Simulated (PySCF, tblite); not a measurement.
# C3H7GeN2P: geometry, infrared bands and NMR shifts

Wanted: the infrared bands and NMR shifts of C3H7GeN2P (`Cc1pcn[n]1[GeH3]`), by calculation.

Programs: tblite 0.8.0 and PySCF 2.14.0, with density-fitted response routines of our own. Each step states its level of theory. These are calculated values for one molecule in the gas phase, unless marked as measured. Atoms count from 0, in the outputs and in this text.

## 1. The molecule as given

14 atoms, charge 0, multiplicity 1; geometry from: force field or distance geometry start.

Bonds of the start (Å): C0–C1 1.48, C1–P2 1.73, P2–C3 1.70, C3–N4 1.35, N4–N5 1.34, N5–Ge6 1.86, N5–C1 1.36, C0–H7 1.10, C0–H8 1.11, C0–H9 1.12, C3–H10 1.09, Ge6–H11 1.55, Ge6–H12 1.54, Ge6–H13 1.55.

## 2. Relaxing the molecule with GFN2-xTB

The job: settings as JSON, then the geometry in Å.

```
{"job": {"kind": "relax", "xc": "GFN2-xTB", "basis": "xTB"}, "charge": 0, "multiplicity": 1}
C     -0.297600     1.627900    -0.887600
C      0.496500     0.735300    -0.014800
P      2.000900     1.175400     0.724100
C      2.092100    -0.367200     1.438200
N      1.031100    -1.147300     1.130600
N      0.153500    -0.537900     0.322900
Ge    -1.389500    -1.405300    -0.259300
H     -0.410900     1.173900    -1.885600
H      0.198400     2.612400    -0.998800
H     -1.313900     1.787500    -0.435400
H      2.895600    -0.710900     2.083800
H     -2.638200    -0.620300     0.223300
H     -1.392900    -1.481200    -1.793500
H     -1.425700    -2.842700     0.329900
```

Run with:

```bash
OMP_NUM_THREADS=1 python probes_run.py task.json out
```

One launch serves the whole session: the jobs run in the order shown.

The log of the run:

```text
step      E/eV     max force
  0    -551.25320    2.583
  1    -551.39850    0.738
  2    -551.44980    0.547
  3    -551.48123    0.404
  4    -551.50096    0.473
  5    -551.51863    0.334
  6    -551.52841    0.254
  7    -551.53904    0.238
  8    -551.54952    0.371
  9    -551.55895    0.396
 10    -551.56624    0.282
 11    -551.57303    0.227
 12    -551.57942    0.205
 13    -551.58350    0.205
 14    -551.58549    0.154
 15    -551.58668    0.080
 16    -551.58759    0.079
 17    -551.58831    0.072
 18    -551.58889    0.076
 19    -551.58941    0.073
 20    -551.58986    0.073
 21    -551.59023    0.051
 22    -551.59057    0.051
 23    -551.59093    0.049
 24    -551.59125    0.052
 25    -551.59143    0.032
 26    -551.59150    0.020
 27    -551.59157    0.021
 28    -551.59167    0.038
 29    -551.59183    0.051
 30    -551.59203    0.046
 31    -551.59219    0.028
 32    -551.59230    0.027
 33    -551.59241    0.029
 34    -551.59254    0.037
 35    -551.59268    0.031
 36    -551.59280    0.025
 37    -551.59287    0.021
 38    -551.59290    0.016
 39    -551.59293    0.013
 40    -551.59294    0.011
 41    -551.59295    0.006
```

Hardware: 1 thread of Arm Neoverse V1, shared host.

Step by step: (not every step is listed)

| step | energy from step 0 (eV) | largest force (eV/Å) |
| --- | --- | --- |
| 0 | 0.0000 | 2.5832 |
| 1 | -0.1453 | 0.7376 |
| 2 | -0.1966 | 0.5465 |
| 3 | -0.2280 | 0.4043 |
| 4 | -0.2478 | 0.4726 |
| 5 | -0.2654 | 0.3344 |
| 6 | -0.2752 | 0.2535 |
| 7 | -0.2858 | 0.2376 |
| 8 | -0.2963 | 0.3707 |
| 10 | -0.3130 | 0.2819 |
| 12 | -0.3262 | 0.2050 |
| 14 | -0.3323 | 0.1542 |
| 16 | -0.3344 | 0.0791 |
| 18 | -0.3357 | 0.0757 |
| 20 | -0.3367 | 0.0730 |
| 22 | -0.3374 | 0.0506 |
| 24 | -0.3380 | 0.0523 |
| 26 | -0.3383 | 0.0196 |
| 28 | -0.3385 | 0.0377 |
| 30 | -0.3388 | 0.0459 |
| 32 | -0.3391 | 0.0269 |
| 34 | -0.3393 | 0.0365 |
| 36 | -0.3396 | 0.0245 |
| 37 | -0.3397 | 0.0209 |
| 38 | -0.3397 | 0.0157 |
| 39 | -0.3397 | 0.0134 |
| 40 | -0.3397 | 0.0112 |
| 41 | -0.3397 | 0.0064 |

Distances of close pairs at the start and the end, largest changes first:

```
   bond  before (Å)  after (Å)  change (Å)
Ge6–H13       1.554      1.480      -0.074
  P2–C3       1.702      1.759      +0.056
Ge6–H11       1.552      1.497      -0.055
  C3–N4       1.352      1.303      -0.049
Ge6–H12       1.536      1.497      -0.039
  C0–H9       1.124      1.093      -0.031
  C0–H8       1.108      1.087      -0.021
 N5–Ge6       1.863      1.847      -0.016
```

The next job starts from the end point, and lists it.

## 3. Infrared spectrum with GFN2-xTB

The job: settings as JSON, then the geometry in Å.

```
{"job": {"kind": "ir", "xc": "GFN2-xTB", "basis": "xTB"}, "charge": 0, "multiplicity": 1}
C     -0.309877     1.645601    -0.896433
C      0.539082     0.801161    -0.012587
P      2.043809     1.186425     0.747929
C      1.985647    -0.442381     1.408757
N      0.944853    -1.149793     1.070812
N      0.132439    -0.451955     0.272915
Ge    -1.362058    -1.411866    -0.234928
H     -0.429662     1.171185    -1.873887
H      0.143321     2.624025    -1.033882
H     -1.302982     1.774587    -0.458398
H      2.726670    -0.883128     2.052698
H     -2.568688    -0.656849     0.229390
H     -1.368293    -1.489540    -1.729949
H     -1.174938    -2.717945     0.435398
```

The log of the run:

```text
mode    cm-1     km/mol
  1     -14.5      0.46
  2     100.6      0.65
  3     116.7      0.01
  4     140.6      1.50
  5     231.9      0.63
  6     270.1     17.16
  7     335.1     12.53
  8     458.0      0.09
  9     542.7     76.73
 10     554.8     37.97
 11     581.4     37.82
 12     586.9     22.22
 13     729.3    346.37
 14     759.1      6.51
 15     795.1      6.33
 16     797.1     99.35
 17     803.8      8.65
 18     829.0    153.64
 19     906.2      9.45
 20    1005.1     13.98
 21    1016.2      4.17
 22    1118.1     28.54
 23    1238.4     45.62
 24    1255.1    145.00
 25    1349.9      5.86
 26    1391.3      9.95
 27    1457.5     36.86
 28    1463.0      8.83
 29    1464.2     21.51
 30    1988.4    120.16
 31    2048.2    419.26
 32    2167.3    248.48
 33    2949.8     23.37
 34    2964.0     23.69
 35    3045.0      7.23
 36    3112.9      9.94
```

Which atoms move in the most intense modes:

```
cm⁻¹  km/mol                                   atoms
 543    76.7             H11 30 %, H12 30 %, N4 18 %
 729   346.4            H13 32 %, H12 28 %, H11 28 %
 797    99.3  H13 46 %, H11 17 %, H12 17 %, H10 16 %
 829   153.6                      H11 48 %, H12 48 %
1255   145.0                        C1 47 %, N5 21 %
1988   120.2                      H11 48 %, H12 46 %
2048   419.3                      H12 50 %, H11 48 %
2167   248.5                                H13 93 %
```

## 4. Shielding tensors: PBE0/pcSseg-1

The job, as its differences from that of step 3:

```diff
@@ -1,2 +1,2 @@
-{"job": {"kind": "ir", "xc": "GFN2-xTB", "basis": "xTB"}, "charge": 0, "multiplicity": 1}
+{"job": {"kind": "nmr", "xc": "PBE0", "basis": "pcSseg-1"}, "charge": 0, "multiplicity": 1}
 C     -0.309877     1.645601    -0.896433
```

Level: GIAO PBE0/pcSseg-1 NMR shielding, non-relativistic, gas phase.

The log of the run:

```text
coarse grid: 56912 points
cycle   1  E = -2645.3862029118  dE =  4.782e-01  |g| = 8.942e-01  |ddm| = 3.789e+00
cycle   2  E = -2645.3591499413  dE =  2.705e-02  |g| = 9.219e-01  |ddm| = 1.034e+00
cycle   3  E = -2645.4436744301  dE = -8.452e-02  |g| = 1.861e-01  |ddm| = 6.789e-01
cycle   4  E = -2645.4497441432  dE = -6.070e-03  |g| = 9.672e-02  |ddm| = 2.345e-01
cycle   5  E = -2645.4518021045  dE = -2.058e-03  |g| = 9.597e-03  |ddm| = 8.775e-02
cycle   6  E = -2645.4518188737  dE = -1.677e-05  |g| = 5.043e-03  |ddm| = 1.484e-02
cycle   7  E = -2645.4518249023  dE = -6.029e-06  |g| = 1.148e-03  |ddm| = 5.825e-03
final grid: 118176 points
cycle   8  E = -2645.4518290770  dE =  5.729e-07  |g| = 1.998e-03  |ddm| = 2.966e-03
cycle   9  E = -2645.4518264831  dE =  2.594e-06  |g| = 3.910e-03  |ddm| = 4.911e-03
cycle  10  E = -2645.4518299739  dE = -3.491e-06  |g| = 2.305e-04  |ddm| = 3.327e-03
cycle  11  E = -2645.4518299860  dE = -1.201e-08  |g| = 3.996e-05  |ddm| = 1.903e-04
cycle  12  E = -2645.4518299863  dE = -3.333e-10  |g| = 9.836e-06  |ddm| = 3.523e-05
converged SCF energy = -2645.4518299863

GIAO shielding tensors (ppm)
atom      isotropic    diamagn.    paramagn.     s11        s22        s33       span
  0 C      169.097     248.414     -79.317    156.228    164.843    186.221     29.992
  1 C        2.400     260.532    -258.132   -139.328     21.658    124.869    264.197
  2 P      207.903     969.071    -761.168     80.162    110.653    432.894    352.733
  3 C       18.355     261.211    -242.856   -101.643     31.363    125.346    226.989
  4 N     -127.007     325.109    -452.116   -394.388   -108.058    121.426    515.814
  5 N       18.689     334.659    -315.970    -82.266     23.595    114.740    197.006
  6 Ge    1478.049    2757.379   -1279.330   1355.020   1457.961   1621.166    266.146
  7 H       28.997      30.324      -1.327     23.944     28.566     34.482     10.538
  8 H       28.425      28.392       0.032     22.413     28.228     34.634     12.221
  9 H       29.000      30.335      -1.335     23.938     28.588     34.474     10.536
 10 H       22.978      30.872      -7.894     21.145     21.403     26.388      5.243
 11 H       26.575      29.630      -3.055     19.630     22.860     37.236     17.606
 12 H       26.576      29.633      -3.058     19.621     22.871     37.234     17.613
 13 H       26.200      29.060      -2.859     17.920     22.663     38.018     20.098
```

It took 35 s on 1 thread of Arm Neoverse V1, shared host; peak memory 0.77 GiB.

Shifts follow as δ = σ(reference) − σ, with reference shieldings (ppm) from runs at the same level and on the same kind of geometry: 1H TMS 31.72, 13C TMS 186.9, 15N NH3 267.7, 31P H3PO4 318.4, 73Ge GeMe4 1331. The references are single molecules in the gas phase, so shifts against H2O, NH3, PH3, H3PO4 or CFCl3 are not on the usual liquid scales and can be off by tens of ppm. Atoms listed in one row are averaged.

| atoms | environment | σ (ppm) | δ (ppm) |
| --- | --- | --- | --- |
| C1 | substituted aromatic carbon next to a ring nitrogen | 2.4 | 184.5 |
| C3 | aromatic CH next to a ring nitrogen | 18.4 | 168.6 |
| C0 | methyl carbon on an aromatic ring | 169.1 | 17.8 |
| H10 | hydrogen on an aromatic CH next to a ring nitrogen | 22.98 | 8.74 |
| H11, H12, H13 | hydrogen on a germanium bonded to N | 26.45 | 5.27 |
| H7, H8, H9 | hydrogen on a methyl carbon on an aromatic ring | 28.81 | 2.91 |
| P2 | phosphorus bonded to 2 C, in a 5-membered ring | 207.9 | 110.5 |
| N4 | pyridine-type nitrogen of an azole | -127.0 | 394.7 |
| N5 | pyrrole-type ring nitrogen | 18.7 | 249.0 |
| Ge6 | germanium bonded to N, 3 H | 1478 | -147 |

The run also stored atomic charges by several schemes (e):

| atoms | Mulliken | IAO | Hirshfeld | ESP fit |
| --- | --- | --- | --- | --- |
| C0 | -0.21 | -0.43 | -0.12 | -0.62 |
| C1 | -0.18 | -0.13 | -0.02 | 0.18 |
| P2 | 0.29 | 0.20 | -0.01 | -0.25 |
| C3 | -0.18 | -0.27 | -0.08 | 0.12 |
| N4 | -0.19 | -0.23 | -0.14 | -0.54 |
| N5 | -0.61 | -0.19 | -0.05 | 0.18 |
| Ge6 | 0.51 | 0.64 | 0.39 | 0.40 |

Mayer bond orders: C0–C1 1.06, C1–P2 1.39, P2–C3 1.22, C3–N4 1.59, N4–N5 1.14, N5–Ge6 0.62, N5–C1 1.17.

Ring of atoms C1, P2, C3, N4, N5: NICS(0) -12.2, NICS(1) -12.5, NICS(1)zz -29.6 ppm (means of both faces).

Orbitals, density, ELF and potential are computed afterwards from the orbital file.

Frontier orbitals at PBE0/pcSseg-1, with the share of their density that lies nearest to each atom:

| orbital | energy (eV) | lies on |
| --- | --- | --- |
| HOMO | -6.68 | P2 47 %; C1 22 %; N4 12 % |
| LUMO | -0.41 | C1 33 %; P2 32 %; N5 13 % |

ELF in a plane through or near 10 of the atoms.

Ten even steps from '0' (0.00) to '9' (1.00):
```
0000000000000000000000000000
0000000000000000000000000000
0000000000014410000000000000
0000000000289996000000000000
0000000000399997000000000000
0000000001258991023100000000
0000000022164220798400000000
0000000123376122898300410000
0000000023211767486459992000
0000000000114744677179994000
0000000000001486127467750000
0000000013556894823751000000
0000000014632858567163000000
0000000002568613412697200000
0000000002899900699997300000
0000000002999900478874000000
0000000000378300023310000000
0000000000000000000000000000
0000000000000000000000000000
0000000000000000000000000000
```
The map spans 12.2 Å across and 11.2 Å up, centred on the molecule. Atoms in the plane (x, y in Å): C0 (-1.0, -1.6), C1 (0.3, -0.9), P2 (1.9, -1.6), C3 (2.5, 0.1), N4 (1.5, 1.0), N5 (0.3, 0.4), Ge6 (-1.0, 1.7), H8 (-0.9, -2.7), H10 (3.5, 0.4), H13 (-0.3, 3.0).

On the surface of density 0.002 e/bohr³ the electrostatic potential runs from -1.39 V near N4 to 1.70 V near Ge6.

## 5. Outcome

```
                                                              quantity                   value
                             strongest single infrared mode (GFN2-xTB)   2048 cm⁻¹, 419 km/mol
                                          zero-point energy (GFN2-xTB)           58.0 kcal/mol
                                13C shifts against TMS (PBE0/pcSseg-1)  184.5, 168.6, 17.8 ppm
1H shifts against TMS (PBE0/pcSseg-1, means over atoms taken as alike)    8.74, 5.27, 2.91 ppm
                              31P shifts against H3PO4 (PBE0/pcSseg-1)               110.5 ppm
                                15N shifts against NH3 (PBE0/pcSseg-1)        394.7, 249.0 ppm
                             73Ge shifts against GeMe4 (PBE0/pcSseg-1)                -147 ppm
                                 surface potential, least and greatest      -1.39 V and 1.70 V
```

What this shows: Relaxing lowered the energy by 0.340 eV in 41 steps; the close pair that moved most is Ge6–H13, from 1.554 to 1.480 Å. The lowest mode is slightly imaginary (14i cm⁻¹), a soft motion within the noise of the Hessian, so the minimum is not strictly shown. The strongest single mode, at 2048 cm⁻¹, moves mainly H12 and H11. Unscaled tight-binding wavenumbers are off by several per cent, some by more. Its intensities can rank the bands wrongly. At PBE0/pcSseg-1: The largest span, 516 ppm, is at N4, where the paramagnetic term is -452 ppm. NICS(1)zz of -30 ppm above the planar ring from C1 marks a diatropic (aromatic) ring current. At PBE0/pcSseg-1, counted by nearest atom on the grid, the HOMO lies on P2 47 %; C1 22 %, the LUMO on C1 33 %; P2 32 %. Spin-orbit coupling is left out, which matters for shieldings and couplings at and beside the heavy atoms.
